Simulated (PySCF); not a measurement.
# C4H4CrN4 ([Cr(CNH)4]3+): the cost of one run

Programs: PySCF 2.14.0, with routines of our own; each step states its level. All values are computed. Atoms count from 0.

## Step 1: The system as given

13 atoms, charge 3, states of the metal's open shell are computed; geometry from: model geometry, bond lengths from ionic radii.

## Step 2: Ligand-field states: state-averaged CASSCF

Job settings and geometry (Å):

```
{"job": {"kind": "lf", "basis": {"metal": "x2c-TZVPall", "ligand": "x2c-SVPall"}, "nevpt": true}, "charge": 3, "metal": "Cr", "open_shell": "d3"}
Cr     0.000000     0.000000     0.000000
C      1.082532     1.082532     1.082532
N      1.752258     1.752258     1.752259
H      2.335382     2.335382     2.335382
C     -1.082532    -1.082532     1.082532
N     -1.752258    -1.752258     1.752259
H     -2.335382    -2.335382     2.335382
C     -1.082532     1.082532    -1.082532
N     -1.752258     1.752258    -1.752259
H     -2.335382     2.335382    -2.335382
C      1.082532    -1.082532    -1.082532
N      1.752258    -1.752258    -1.752259
H      2.335382    -2.335382    -2.335382
```

With the program's defaults for keys left out, this is: state-averaged CASSCF of the metal d shell, SC-NEVPT2 on the averaged canonical orbitals, state-interaction spin-orbit coupling.

Command:

```sh
$ OMP_NUM_THREADS=1 python lf_run.py task.json out
```

One launch serves the whole session: the jobs run in the order shown.

**Question.** How long does this first job take on 1 thread of Arm Neoverse N1, shared host, and how much memory does it need?

About 35 s, with a peak of 0.44 GiB.
